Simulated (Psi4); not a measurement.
# InNH4 (InH2(NH2)): MN15/def2-SVP (core potential, ints tolerance 1e-06, sweep point 3)

What is the vertical singlet–triplet gap of InNH4 (InH2(NH2)) at MN15/def2-SVP (core potential, ints tolerance 1e-06, sweep point 3)? 

Program for the calculation: Psi4 1.11.

10 further runs of the same task are left out: 4 that didn't finish, 6 set aside as unsound or not needed.

## (1) The system as given

InNH4 has 6 atoms, charge 0, and is taken as a singlet. SMILES: `[H][In]([H])[NH2]`. Geometry: a GFN2-xTB relaxation, a rough one for these elements and not checked as a minimum.

Bond lengths: In1–N4 2.019 Å, In1–H2 1.708 Å, In1–H3 1.708 Å, N4–H5 1.014 Å, N4–H6 1.015 Å. Angles: In1–N4–H5 116.9°, In1–N4–H6 117.2°, H2–In1–N4 120.5°, H3–In1–N4 120.1°, H5–N4–H6 107.7°, H2–In1–H3 119.0°.

## (2) The energy at MN15/def2-SVP (core potential, ints tolerance 1e-06, sweep point 3)

h4inn.dat

```
memory 1600 mb

molecule m {
  0 1
  In     0.457130     0.753190    -0.013990
  H      2.130310     0.765100     0.331290
  H     -0.322920     2.228340    -0.378410
  N     -0.627270    -0.933080     0.227780
  H     -1.497440    -0.996590    -0.289370
  H     -0.139810    -1.816960     0.122700
  symmetry c1
}

set basis def2-SVP
set puream true
set scf_type direct
set dft_radial_points 99
set dft_spherical_points 590
set ints_tolerance 1e-06
set maxiter 60

E, wfn = energy('mn15', return_wfn=True)
print_variables()
```

Started as:

```
$ psi4 h4inn.dat h4inn.out -n 1
```

h4inn.out:

```text
[...]
    !!!  WARNING: ECP capability is in beta. Please check occupations closely.  !!!
[...]
  Running in c1 symmetry.
[...]
  Nuclear repulsion =   70.611866548449100
[...]
  Multiplicity = 1
[...]
  Nalpha       = 16
  Nbeta        = 16
[...]
    Number of basis functions: 60
[...]
   @DF-RKS iter   1:  -246.44176808231441   -9.89596e-01   1.29195e-02 ADIIS/DIIS
[...]
   @RKS iter  10:  -246.72094164762976   -1.06238e-08   2.04471e-07 DIIS
[...]
    Orbital Energies [Eh]
    ---------------------
    Doubly Occupied:
       1A    -14.075833     2A     -4.518717     3A     -3.007409
       4A     -2.993912     5A     -2.992980     6A     -0.861472
       7A     -0.800974     8A     -0.796144     9A     -0.795640
      10A     -0.794904    11A     -0.777076    12A     -0.495158
      13A     -0.473335    14A     -0.361261    15A     -0.314387
      16A     -0.288692
[...]
  @RKS Final Energy:  -246.72094164762976
   => Energetics <=
    Nuclear Repulsion Energy =             70.6118665484491004
    One-Electron Energy =                -551.7263368795644283
    Two-Electron Energy =                 248.5089107891039646
    DFT Exchange-Correlation Energy =     -14.1153821056183926
    Empirical Dispersion Energy =           0.0000000000000000
    VV10 Nonlocal Energy =                  0.0000000000000000
    Total Energy =                       -246.7209416476297577
[...]
 Multipole Moments:
 ------------------------------------------------------------------------------------
     Multipole            Electronic (a.u.)      Nuclear  (a.u.)        Total (a.u.)
 ------------------------------------------------------------------------------------
 L = 1.  Multiply by 2.5417464519 to convert [e a0] to [Debye]
 Dipole X            :          9.7202405           -9.8107918           -0.0905513
 Dipole Y            :         15.2633984          -15.6196471           -0.3562487
 Dipole Z            :         -1.8328054            1.4322399           -0.4005654
 Magnitude           :                                                    0.5436592
[...]
```

Run time: 20 s. Hardware: 1 thread of Intel Xeon Platinum 8259CL at 2.50GHz (Skylake/Cascade Lake), shared host; peak memory 0.85 GiB.

## (3) The triplet, same level

Changes to h4inn.dat since step 2:

```diff
@@ -1,5 +1,5 @@
-memory 1600 mb
+memory 1.6 GB
 
-molecule m {
-  0 1
+molecule geom {
+  0 3
   In     0.457130     0.753190    -0.013990
@@ -13,3 +13,3 @@
 
-set basis def2-SVP
+set reference uks
 set puream true
@@ -19,5 +19,4 @@
 set ints_tolerance 1e-06
-set maxiter 60
+set maxiter 150
 
-E, wfn = energy('mn15', return_wfn=True)
-print_variables()
+e, wfn = energy("mn15/def2-SVP", return_wfn=True)
```

Started as:

```
$ psi4 -n 1 h4inn.dat h4inn.out
```

h4inn.out:

```text
[...]
    !!!  WARNING: ECP capability is in beta. Please check occupations closely.  !!!
[...]
  Running in c1 symmetry.
[...]
  Nuclear repulsion =   70.611866548449100
[...]
  Multiplicity = 3
[...]
  Nalpha       = 17
  Nbeta        = 15
[...]
    Number of basis functions: 60
[...]
   @DF-UKS iter   1:  -246.22419462791700   -7.72023e-01   1.33955e-02 ADIIS/DIIS
[...]
   @UKS iter  42:  -246.55823388181406   -2.22514e-09   8.97559e-07 DIIS
[...]
   @S^2 Observed:                2.004650426E+00
[...]
    Orbital Energies [Eh]
    ---------------------
    Alpha Occupied:
       1A    -14.243994     2A     -4.499088     3A     -2.982270
       4A     -2.978834     5A     -2.974739     6A     -1.013168
       7A     -0.787180     8A     -0.785116     9A     -0.779316
      10A     -0.774910    11A     -0.769691    12A     -0.639359
      13A     -0.551578    14A     -0.484092    15A     -0.388506
      16A     -0.298041    17A     -0.126807
    Alpha Virtual:
      18A     -0.005966    19A      0.077298    20A      0.091973
      21A      0.119234    22A      0.129813    23A      0.176756
      24A      0.203060    25A      0.218243    26A      0.276676
[...]
  @UKS Final Energy:  -246.55823388181406
   => Energetics <=
    Nuclear Repulsion Energy =             70.6118665484491004
    One-Electron Energy =                -550.7270005224370379
    Two-Electron Energy =                 247.6189438433438852
    DFT Exchange-Correlation Energy =     -14.0620437511699965
    Empirical Dispersion Energy =           0.0000000000000000
    VV10 Nonlocal Energy =                  0.0000000000000000
    Total Energy =                       -246.5582338818140613
[...]
 Multipole Moments:
 ------------------------------------------------------------------------------------
     Multipole            Electronic (a.u.)      Nuclear  (a.u.)        Total (a.u.)
 ------------------------------------------------------------------------------------
 L = 1.  Multiply by 2.5417464519 to convert [e a0] to [Debye]
 Dipole X            :          8.4894502           -9.8107918           -1.3213416
 Dipole Y            :         13.5158957          -15.6196471           -2.1037514
 Dipole Z            :         -1.1920918            1.4322399            0.2401481
 Magnitude           :                                                    2.4958735
[...]
```

Wall time 1.8 min (1 thread of Intel Xeon Platinum 8259CL at 2.50GHz (Skylake/Cascade Lake), shared host); peak memory 0.85 GiB.

## (4) Outcome

At MN15/def2-SVP (core potential, ints tolerance 1e-06, sweep point 3):

| quantity | value |
| --- | --- |
| singlet: total energy | -246.72094 Eh |
| singlet: dipole moment | 1.38 D |
| singlet: HOMO energy | -7.86 eV |
| singlet: LUMO energy | -0.70 eV |
| singlet: HOMO–LUMO gap | 7.16 eV |
| triplet: total energy | -246.55823 Eh |
| triplet: dipole moment | 6.34 D |
| triplet: HOMO energy (highest over α and β) | -3.45 eV |
| triplet: ⟨S²⟩ | 2.005 |
| vertical energy of the triplet above the singlet | 4.428 eV |

**Reading.** At this shape the triplet lies 4.43 eV (427 kJ/mol) above the singlet.
